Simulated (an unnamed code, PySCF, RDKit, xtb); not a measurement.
# Isomers of C4H6FNO2, a sample narrowed down, part 2 of 2

A sample of isomers of C4H6FNO2 is drawn. Aim: find which of them has the lowest free energy at 298.15 K, then its properties. The sample is small against all isomers, and the most stable one of this formula need not be in it.

xtb, the unnamed code and PySCF; isolated molecules. Earlier steps stand in the parts before.

**11. c399a at CCSD(T)/def2-SVP**

input.yaml

```yaml
crystal:
  periodic: [false, false, false]
  atoms:
    - {symbol: C, position_ang: [-3.332701, -0.262243, 1.038257]}
    - {symbol: C, position_ang: [-1.122696, -0.936861, 0.248740]}
    - {symbol: C, position_ang: [0.346962, -1.067442, 0.643883]}
    - {symbol: C, position_ang: [1.194557, -0.208718, -0.277989]}
    - {symbol: F, position_ang: [0.572369, -0.738081, 1.948950]}
    - {symbol: N, position_ang: [-1.921390, -0.468755, 1.225332]}
    - {symbol: O, position_ang: [-1.462602, -1.234210, -0.879519]}
    - {symbol: O, position_ang: [2.007801, 0.570928, 0.124066]}
    - {symbol: H, position_ang: [-3.581026, -0.566677, 0.013190]}
    - {symbol: H, position_ang: [-3.924638, -0.867607, 1.742500]}
    - {symbol: H, position_ang: [-3.604615, 0.797164, 1.169129]}
    - {symbol: H, position_ang: [-1.486454, -0.259977, 2.115696]}
    - {symbol: H, position_ang: [0.624880, -2.124615, 0.474383]}
    - {symbol: H, position_ang: [0.976946, -0.375599, -1.360729]}
basis:
  gaussian: {orbitals: def2-SVP}
correlation: {method: ccsd_t, frozen_orbitals: {H: 0, "N": 1, F: 1, O: 1, C: 1}}
```

The run is started by

```bash
$ dft run input.yaml --threads 4 --pin off --max-ram 7830MiB --events-out events.jsonl --progress --plain --runs-dir runs
```

What it wrote (excerpt; [...] marks lines left out):

```text
Warning: RAYON_NUM_THREADS=4 ignored (pool sized by the plan → 4); use --threads N
Functional definition: HF
  name "HF"
[...]
1424 factors; integrals over basis functions are off by at most 1.4e-3 eV
[...]
mean field -12468.83812373 eV, -458.2213493650 hartree, gradient 2.0e-6 eV, S^2 0.000000; 0 other end points of the search recorded, 0 dependent functions left out
8 core orbitals not correlated: weight in the atoms' cores, before any rotation towards them, 1.000 or more for the frozen orbitals, at most 0.000 for the correlated occupied ones
reference -12468.83812373 eV, -458.2213493650 hartree; 23, 23 occupied and 111, 111 virtual orbitals, 1424 factors
second order -33.67593439 eV of doubles, -0.00000000 eV of singles
cycle   1  -33.79488297 eV  change   -1.2e-1 eV  update   1.5e-1
[...]
cycle  10  -34.92433823 eV  change   -4.8e-5 eV  update   4.4e-5
perturbative correction -1.08404982 eV, -0.0398380962 hartree
Total energy: -12504.84651178 eV, -459.5446332185 hartree
```

It took 35 s on 4 threads of Arm Neoverse V2, shared host; peak memory 1.3 GiB.

**12. Putting it together**

Energies in kcal/mol from c904b; G adds the thermal terms to the CCSD(T)/def2-SVP + MP2/def2-TZVPP - MP2/def2-SVP energy. The columns left of the relaxed level are at the tight-binding geometries.

| label | SMILES | spin | GFN2-xTB | HF/STO-3G | r2SCAN-D4/def2-SVP | PBE0-D3(BJ)/def2-SVP | HF/def2-SVP | MP2/def2-SVP | CCSD(T)/def2-SVP + MP2/def2-TZVPP - MP2/def2-SVP | G | share at equilibrium | T1 |
| --- | --- | --- | --- | --- | --- | --- | --- | --- | --- | --- | --- | --- |
| c904b | CC(=O)[C@H](F)C(N)=O | singlet | 0.0 | 0.0 | 0.0 | 0.0 | 0.0 | 0.0 | 0.0 | 0.0 | 100.0 % | 0.015 |
| c399a | CNC(=O)[C@H](F)C=O | singlet | 8.0 | 7.0 | 14.0 | 12.4 | 10.0 | 11.8 | 11.4 | 10.9 | < 0.1 % | 0.015 |
| c218a | CO/C(F)=C\C(N)=O | singlet | 4.6 | 6.4 | 16.1 | 16.4 | 16.3 | 20.0 | 17.1 | 16.8 | < 0.1 % | 0.014 |

Lowest found: c904b, `CC(=O)[C@H](F)C(N)=O`, a singlet. Bond lengths: C1–C2 1.495 Å, C2–C3 1.524 Å, C3–C4 1.546 Å, C3–F5 1.358 Å, C4–N6 1.352 Å, C2–O7 1.211 Å, C4–O8 1.206 Å, C1–H9 1.096 Å, C1–H10 1.101 Å, C1–H11 1.101 Å, C3–H12 1.106 Å, N6–H13 1.012 Å, N6–H14 1.017 Å. Some angles: C1–C2–C3 116.6°, C1–C2–O7 123.9°, C3–C2–O7 119.5°, C2–C3–C4 112.7°, C2–C3–F5 111.1°, C4–C3–F5 109.1°, C3–C4–N6 113.4°, C3–C4–O8 120.6°, N6–C4–O8 126.0°, C2–C1–H9 109.6°.

```xyz
14

C    -1.6873   -0.4766    1.6367
C    -1.0629   -1.3630    0.6073
C     0.3379   -0.9863    0.1404
C     0.4089   -0.7176   -1.3808
F     0.7982    0.1032    0.8070
N    -0.0636   -1.7398   -2.1281
O    -1.6044   -2.3398    0.1392
O     0.8982    0.3008   -1.8026
H    -2.6905   -0.8451    1.8807
H    -1.0571   -0.4407    2.5385
H    -1.7325    0.5557    1.2561
H     0.9927   -1.8507    0.3574
H    -0.1169   -1.5997   -3.1291
H    -0.6468   -2.4453   -1.6860
```

**13. Density, orbitals and dipole (PBE0/def2-SVPD)**

input.yaml

```yaml
crystal:
  periodic: [false, false, false]
  atoms:
    - {symbol: C, position_ang: [-1.687282, -0.476647, 1.636730]}
    - {symbol: C, position_ang: [-1.062942, -1.362967, 0.607285]}
    - {symbol: C, position_ang: [0.337918, -0.986318, 0.140416]}
    - {symbol: C, position_ang: [0.408919, -0.717648, -1.380791]}
    - {symbol: F, position_ang: [0.798157, 0.103246, 0.806975]}
    - {symbol: "N", position_ang: [-0.063640, -1.739772, -2.128122]}
    - {symbol: O, position_ang: [-1.604378, -2.339833, 0.139152]}
    - {symbol: O, position_ang: [0.898214, 0.300836, -1.802637]}
    - {symbol: H, position_ang: [-2.690525, -0.845073, 1.880657]}
    - {symbol: H, position_ang: [-1.057052, -0.440711, 2.538464]}
    - {symbol: H, position_ang: [-1.732503, 0.555694, 1.256108]}
    - {symbol: H, position_ang: [0.992713, -1.850674, 0.357392]}
    - {symbol: H, position_ang: [-0.116881, -1.599706, -3.129132]}
    - {symbol: H, position_ang: [-0.646790, -2.445310, -1.686041]}
basis:
  gaussian: {orbitals: def2-SVPD}
hamiltonian: {xc: pbe0}
output: {forces: true, orbitals: {seedname: orbitals}}
```

The run is started by

```bash
$ dft run input.yaml --threads 4 --pin off --max-ram 7830MiB --events-out events.jsonl --progress --plain --runs-dir runs
```

What it wrote (excerpt; [...] marks lines left out):

```text
Warning: RAYON_NUM_THREADS=4 ignored (pool sized by the plan → 4); use --threads N
Functional definition: PBE0
  name "PBE0"
[...]
1790 factors; their error is unknown
[...]
mean field -12525.03555611 eV, -460.2865669131 hartree, gradient 4.8e-5 eV, S^2 0.000000; 0 other end points of the search recorded, 0 dependent functions left out
[...]
reference -12525.03559680 eV, -460.2865684085 hartree; 31, 31 occupied and 186, 186 virtual orbitals, 1790 factors
[...]
Atom 9 at    -1.057052    -0.440711     2.538464 Å, force    -0.015965    -0.000680    -0.039102 eV/Å
Atom 10 at    -1.732503     0.555694     1.256108 Å, force     0.005611    -0.027273     0.018809 eV/Å
Atom 11 at     0.992713    -1.850674     0.357392 Å, force     0.001708     0.053618    -0.002737 eV/Å
Atom 12 at    -0.116881    -1.599706    -3.129132 Å, force     0.004324    -0.048913     0.098036 eV/Å
Atom 13 at    -0.646790    -2.445310    -1.686041 Å, force     0.038861     0.030988    -0.076855 eV/Å
Dipole moment:    -0.331745    -0.410443     0.214651 e Å
```

Wall time 5.4 s (4 threads of Arm Neoverse V2, shared host); peak memory 0.71 GiB.

**14. Electronic excitations (TD-PBE0/def2-SVPD)**

An in-house driver calls PySCF's response routines at TD-PBE0/def2-SVPD; it has no typed input.

What it wrote:

```text
coarse grid: 12384 points
cycle   1  E = -459.9559831601  dE =  1.315e+00  |g| = 1.138e+00  |ddm| = 5.104e+00
cycle   2  E = -458.9407847574  dE =  1.015e+00  |g| = 2.546e+00  |ddm| = 5.421e+00
cycle   3  E = -460.2049151186  dE = -1.264e+00  |g| = 2.171e-01  |ddm| = 4.409e+00
cycle   4  E = -460.2115832895  dE = -6.668e-03  |g| = 1.332e-01  |ddm| = 4.581e-01
cycle   5  E = -460.2146613294  dE = -3.078e-03  |g| = 4.494e-02  |ddm| = 1.885e-01
cycle   6  E = -460.2150667683  dE = -4.054e-04  |g| = 1.156e-02  |ddm| = 5.499e-02
cycle   7  E = -460.2150899604  dE = -2.319e-05  |g| = 3.893e-03  |ddm| = 1.849e-02
cycle   8  E = -460.2150929402  dE = -2.980e-06  |g| = 6.722e-04  |ddm| = 4.906e-03
final grid: 122080 points
cycle   9  E = -460.2865116790  dE = -1.202e-05  |g| = 1.497e-02  |ddm| = 1.102e-01
cycle  10  E = -460.2863751742  dE =  1.365e-04  |g| = 3.051e-02  |ddm| = 4.900e-02
cycle  11  E = -460.2865549784  dE = -1.798e-04  |g| = 1.704e-03  |ddm| = 3.407e-02
cycle  12  E = -460.2865555912  dE = -6.129e-07  |g| = 2.584e-04  |ddm| = 2.582e-03
cycle  13  E = -460.2865555981  dE = -6.831e-09  |g| = 1.839e-04  |ddm| = 4.836e-04
cycle  14  E = -460.2865556038  dE = -5.753e-09  |g| = 5.458e-05  |ddm| = 2.335e-04
cycle  15  E = -460.2865556044  dE = -5.493e-10  |g| = 1.681e-05  |ddm| = 8.387e-05
converged SCF energy = -460.2865556044

Static polarisability (au): isotropic 63.806, principal 49.502 69.513 72.403

Singlet excitations
state   eV       nm        f      main configurations
  1   4.4926    276.0   0.00231   H-1->L 0.56, H->L 0.30, H-2->L 0.12
  2   5.3040    233.8   0.02731   H->L 0.56, H-1->L 0.28, H->L+1 0.10
  3   5.7462    215.8   0.00471   H-2->L 0.87, H-1->L 0.10
  4   6.0334    205.5   0.01637   H->L+1 0.69, H->L+2 0.10, H->L 0.09
  5   7.0880    174.9   0.01026   H-1->L+1 0.59, H-2->L+1 0.15, H->L+1 0.13
  6   7.3466    168.8   0.07743   H->L+2 0.72, H-1->L+1 0.10
  7   7.4706    166.0   0.05852   H-2->L+1 0.58, H->L+3 0.21, H-1->L+1 0.12
  8   7.6964    161.1   0.01717   H-1->L+2 0.48, H->L+3 0.16, H-2->L+2 0.11

Triplet excitations (Tamm-Dancoff, eV): 3.9243 4.8730 5.2617
```

The roots found:

| excited state | energy (eV) | strength |
| --- | --- | --- |
| 1 | 4.493 | 0.0023 |
| 2 | 5.304 | 0.0273 |
| 3 | 5.746 | 0.0047 |
| 4 | 6.033 | 0.0164 |
| 5 | 7.088 | 0.0103 |
| 6 | 7.347 | 0.0774 |
| 7 | 7.471 | 0.0585 |
| 8 | 7.696 | 0.0172 |

**15. NMR shieldings (GIAO PBE0/pcSseg-1)**

An in-house driver calls PySCF's response routines at GIAO PBE0/pcSseg-1; it has no typed input.

What it wrote:

```text
coarse grid: 12384 points
cycle   1  E = -460.2093668952  dE =  1.385e+00  |g| = 1.191e+00  |ddm| = 3.315e+00
cycle   2  E = -459.1884246643  dE =  1.021e+00  |g| = 2.600e+00  |ddm| = 3.362e+00
cycle   3  E = -460.4676518156  dE = -1.279e+00  |g| = 2.327e-01  |ddm| = 2.647e+00
cycle   4  E = -460.4755306949  dE = -7.879e-03  |g| = 1.342e-01  |ddm| = 2.438e-01
cycle   5  E = -460.4784423810  dE = -2.912e-03  |g| = 4.619e-02  |ddm| = 1.093e-01
cycle   6  E = -460.4788505960  dE = -4.082e-04  |g| = 1.306e-02  |ddm| = 4.157e-02
cycle   7  E = -460.4788789568  dE = -2.836e-05  |g| = 4.220e-03  |ddm| = 1.140e-02
cycle   8  E = -460.4788822681  dE = -3.311e-06  |g| = 7.401e-04  |ddm| = 3.494e-03
final grid: 122080 points
cycle   9  E = -460.5510747574  dE = -8.630e-06  |g| = 1.596e-02  |ddm| = 2.666e-02
cycle  10  E = -460.5509265971  dE =  1.482e-04  |g| = 3.249e-02  |ddm| = 3.230e-02
cycle  11  E = -460.5511217338  dE = -1.951e-04  |g| = 1.708e-03  |ddm| = 2.292e-02
cycle  12  E = -460.5511223290  dE = -5.952e-07  |g| = 2.481e-04  |ddm| = 1.289e-03
cycle  13  E = -460.5511223350  dE = -5.964e-09  |g| = 1.837e-04  |ddm| = 3.138e-04
cycle  14  E = -460.5511223404  dE = -5.413e-09  |g| = 5.180e-05  |ddm| = 1.463e-04
cycle  15  E = -460.5511223409  dE = -4.725e-10  |g| = 1.546e-05  |ddm| = 5.102e-05
converged SCF energy = -460.5511223409

GIAO shielding tensors (ppm)
atom      isotropic    diamagn.    paramagn.     s11        s22        s33       span
  0 C      155.080     250.027     -94.947    130.818    148.427    185.996     55.178
  1 C      -32.970     255.043    -288.012   -113.767    -74.797     89.655    203.422
  2 C       89.941     244.593    -154.652     76.077     81.424    112.322     36.245
  3 C       20.829     248.578    -227.750    -75.386     52.254     85.619    161.005
  4 F      403.630     476.765     -73.136    378.628    393.227    439.034     60.406
  5 N      155.921     325.846    -169.925     63.391    172.827    231.545    168.154
  6 O     -298.007     398.923    -696.930   -846.673   -387.694    340.346   1187.019
  7 O      -84.430     402.002    -486.432   -387.365   -206.028    340.102    727.467
  8 H       29.170      27.628       1.542     25.676     27.467     34.367      8.691
  9 H       28.575      28.563       0.012     24.842     28.489     32.393      7.551
 10 H       28.588      30.246      -1.658     25.003     28.889     31.872      6.869
 11 H       26.530      29.313      -2.783     22.584     27.666     29.340      6.755
 12 H       27.082      29.653      -2.571     22.866     23.180     35.201     12.335
 13 H       24.781      32.914      -8.133     17.414     25.729     31.200     13.785
```

Isotropic shieldings (absolute, not shifts):

| atoms | shielding (ppm) |
| --- | --- |
| C1 | 155.1 |
| C2 | -33.0 |
| C3 | 89.9 |
| C4 | 20.8 |
| F5 | 403.6 |
| N6 | 155.9 |
| O7 | -298.0 |
| O8 | -84.4 |
| H9 | 29.17 |
| H10 | 28.58 |
| H11 | 28.59 |
| H12 | 26.53 |
| H13 | 27.08 |
| H14 | 24.78 |

**16. The cation at the same geometry (PBE0/def2-SVPD)**

input.yaml: that of step 13 with these lines changed.

```diff
@@ -8,3 +8,3 @@
     - {symbol: F, position_ang: [0.798157, 0.103246, 0.806975]}
-    - {symbol: "N", position_ang: [-0.063640, -1.739772, -2.128122]}
+    - {symbol: N, position_ang: [-0.063640, -1.739772, -2.128122]}
     - {symbol: O, position_ang: [-1.604378, -2.339833, 0.139152]}
@@ -19,3 +19,4 @@
   gaussian: {orbitals: def2-SVPD}
-hamiltonian: {xc: pbe0}
-output: {forces: true, orbitals: {seedname: orbitals}}
+total_charge: 1
+magnetization: {spin_polarized: true, initial_magnetization: 1}
+hamiltonian: {xc: {name: PBE0}}
```

The run is started by

```bash
$ dft run input.yaml --threads 4 --pin off --max-ram 7830MiB --events-out events.jsonl --progress --plain --runs-dir runs
```

What it wrote (excerpt; [...] marks lines left out):

```text
Warning: RAYON_NUM_THREADS=4 ignored (pool sized by the plan → 4); use --threads N
Functional definition: PBE0
  name "PBE0"
[...]
1790 factors; their error is unknown
[...]
mean field -12515.17074313 eV, -459.9240417225 hartree, gradient 2.1e-5 eV, S^2 0.764580; 4 other end points of the search recorded, 0 dependent functions left out
reference -12515.17078567 eV, -459.9240432859 hartree; 31, 30 occupied and 186, 187 virtual orbitals, 1790 factors
Total energy: -12515.17078567 eV, -459.9240432859 hartree
```

Wall time 13 s (4 threads of Arm Neoverse V2, shared host); peak memory 0.91 GiB.

Difference from the parent: 9.86 eV.

**17. The anion at the same geometry (PBE0/def2-SVPD)**

input.yaml

```yaml
crystal:
  periodic: [false, false, false]
  atoms:
    - symbol: C
      position_ang: [-1.687282, -0.476647, 1.636730]
    - symbol: C
      position_ang: [-1.062942, -1.362967, 0.607285]
    - symbol: C
      position_ang: [0.337918, -0.986318, 0.140416]
    - symbol: C
      position_ang: [0.408919, -0.717648, -1.380791]
    - symbol: F
      position_ang: [0.798157, 0.103246, 0.806975]
    - symbol: N
      position_ang: [-0.063640, -1.739772, -2.128122]
    - symbol: O
      position_ang: [-1.604378, -2.339833, 0.139152]
    - symbol: O
      position_ang: [0.898214, 0.300836, -1.802637]
    - symbol: H
      position_ang: [-2.690525, -0.845073, 1.880657]
    - symbol: H
      position_ang: [-1.057052, -0.440711, 2.538464]
    - symbol: H
      position_ang: [-1.732503, 0.555694, 1.256108]
    - symbol: H
      position_ang: [0.992713, -1.850674, 0.357392]
    - symbol: H
      position_ang: [-0.116881, -1.599706, -3.129132]
    - symbol: H
      position_ang: [-0.646790, -2.445310, -1.686041]
basis:
  gaussian:
    orbitals: def2-SVPD
total_charge: -1
magnetization:
  spin_polarized: true
  initial_magnetization: 1
hamiltonian:
  xc: pbe0
scf:
  lower_state_search: off
```

The run is started by

```bash
$ dft run input.yaml --threads 4 --pin off --max-ram 7830MiB --events-out events.jsonl --progress --plain --runs-dir runs
```

What it wrote (excerpt; [...] marks lines left out):

```text
Warning: RAYON_NUM_THREADS=4 ignored (pool sized by the plan → 4); use --threads N
Functional definition: PBE0
  name "PBE0"
[...]
1790 factors; their error is unknown
[...]
mean field -12524.58770700 eV, -460.2701087618 hartree, gradient 7.4e-6 eV, S^2 0.754374; 0 other end points of the search recorded, 0 dependent functions left out
reference -12524.58774785 eV, -460.2701102629 hartree; 32, 31 occupied and 185, 186 virtual orbitals, 1790 factors
Total energy: -12524.58774785 eV, -460.2701102629 hartree
Checks for a lower state left out: stability, starts, cluster_reference, orbital_swaps, neighbouring_geometries, increment
```

Wall time 5.1 s (4 threads of Arm Neoverse V2, shared host); peak memory 0.8 GiB.

Parent less the species with the added electron: -0.45 eV. The extra electron isn't bound at this geometry, so the number measures the basis, not the molecule.

**18. The triplet at the same geometry (PBE0/def2-SVPD)**

input.yaml

```yaml
basis:
  gaussian:
    orbitals: def2-SVPD
crystal:
  periodic: [false, false, false]
  atoms:
    - {symbol: C, position_ang: [-1.687282, -0.476647, 1.636730]}
    - {symbol: C, position_ang: [-1.062942, -1.362967, 0.607285]}
    - {symbol: C, position_ang: [0.337918, -0.986318, 0.140416]}
    - {symbol: C, position_ang: [0.408919, -0.717648, -1.380791]}
    - {symbol: F, position_ang: [0.798157, 0.103246, 0.806975]}
    - {symbol: "N", position_ang: [-0.063640, -1.739772, -2.128122]}
    - {symbol: O, position_ang: [-1.604378, -2.339833, 0.139152]}
    - {symbol: O, position_ang: [0.898214, 0.300836, -1.802637]}
    - {symbol: H, position_ang: [-2.690525, -0.845073, 1.880657]}
    - {symbol: H, position_ang: [-1.057052, -0.440711, 2.538464]}
    - {symbol: H, position_ang: [-1.732503, 0.555694, 1.256108]}
    - {symbol: H, position_ang: [0.992713, -1.850674, 0.357392]}
    - {symbol: H, position_ang: [-0.116881, -1.599706, -3.129132]}
    - {symbol: H, position_ang: [-0.646790, -2.445310, -1.686041]}
magnetization:
  spin_polarized: true
  initial_magnetization: 2
hamiltonian:
  xc: {name: PBE0}
```

The run is started by

```bash
$ dft run input.yaml --threads 4 --pin off --max-ram 7830MiB --events-out events.jsonl --progress --plain --runs-dir runs
```

What it wrote (excerpt; [...] marks lines left out):

```text
Warning: RAYON_NUM_THREADS=4 ignored (pool sized by the plan → 4); use --threads N
Functional definition: PBE0
  name "PBE0"
[...]
1790 factors; their error is unknown
[...]
mean field -12521.14046539 eV, -460.1434249693 hartree, gradient 8.2e-5 eV, S^2 2.007780; 2 other end points of the search recorded, 0 dependent functions left out
reference -12521.14050604 eV, -460.1434264632 hartree; 32, 30 occupied and 185, 187 virtual orbitals, 1790 factors
Total energy: -12521.14050604 eV, -460.1434264632 hartree
```

It took 8.1 s on 4 threads of Arm Neoverse V2, shared host; peak memory 0.89 GiB.

It lies 3.90 eV above the singlet.

**19. Outcome**

The summary covers parts 1 to 2.

```
                                           quantity                                                                     value
                             lowest structure found                                             CC(=O)[C@H](F)C(N)=O, singlet
                                      next finalist                    CNC(=O)[C@H](F)C=O, singlet, 10.9 kcal/mol higher in G
          share at equilibrium, among the finalists                                                                   100.0 %
                                             funnel  32 starts, 27 minima at GFN2-xTB, 18 screening runs, 4 relaxed, 3 ranked
                     dipole moment (PBE0/def2-SVPD)                                                                    2.74 D
                       HOMO energy (PBE0/def2-SVPD)                                                                  -7.87 eV
                       LUMO energy (PBE0/def2-SVPD)                                                                  -1.48 eV
                     HOMO–LUMO gap (PBE0/def2-SVPD)                                                                   6.39 eV
              lowest excitation (TD-PBE0/def2-SVPD)                                                       4.49 eV (f = 0.002)
       strongest of the states computed, same level                                                       7.35 eV (f = 0.077)
lowest triplet excitation, same level, Tamm-Dancoff                                                                   3.92 eV
                         vertical ionisation energy                                                                   9.86 eV
                         vertical electron affinity                        -0.45 eV (unbound: the value depends on the basis)
                      vertical triplet less singlet                                                                  +3.90 eV
```

The search ends on `CC(=O)[C@H](F)C(N)=O`. Among the finalists first place is clear (10.9 kcal/mol); structures outside the list aren't covered. GFN2-xTB, r2SCAN-D4/def2-SVP, PBE0-D3(BJ)/def2-SVP, HF/def2-SVP and MP2/def2-SVP already put its bonding pattern lowest among the structures in one piece; HF/STO-3G favours the singlet COC(F)(C#N)OC (c225b, not a finalist). 3 minima inside the window were never screened. The search is not exhaustive (a finite list of starts, one conformer a finalist), so a lower isomer can't be ruled out. Only 10 drawn patterns were tried, so whole families of isomers are missing, and the result ranks this sample alone.
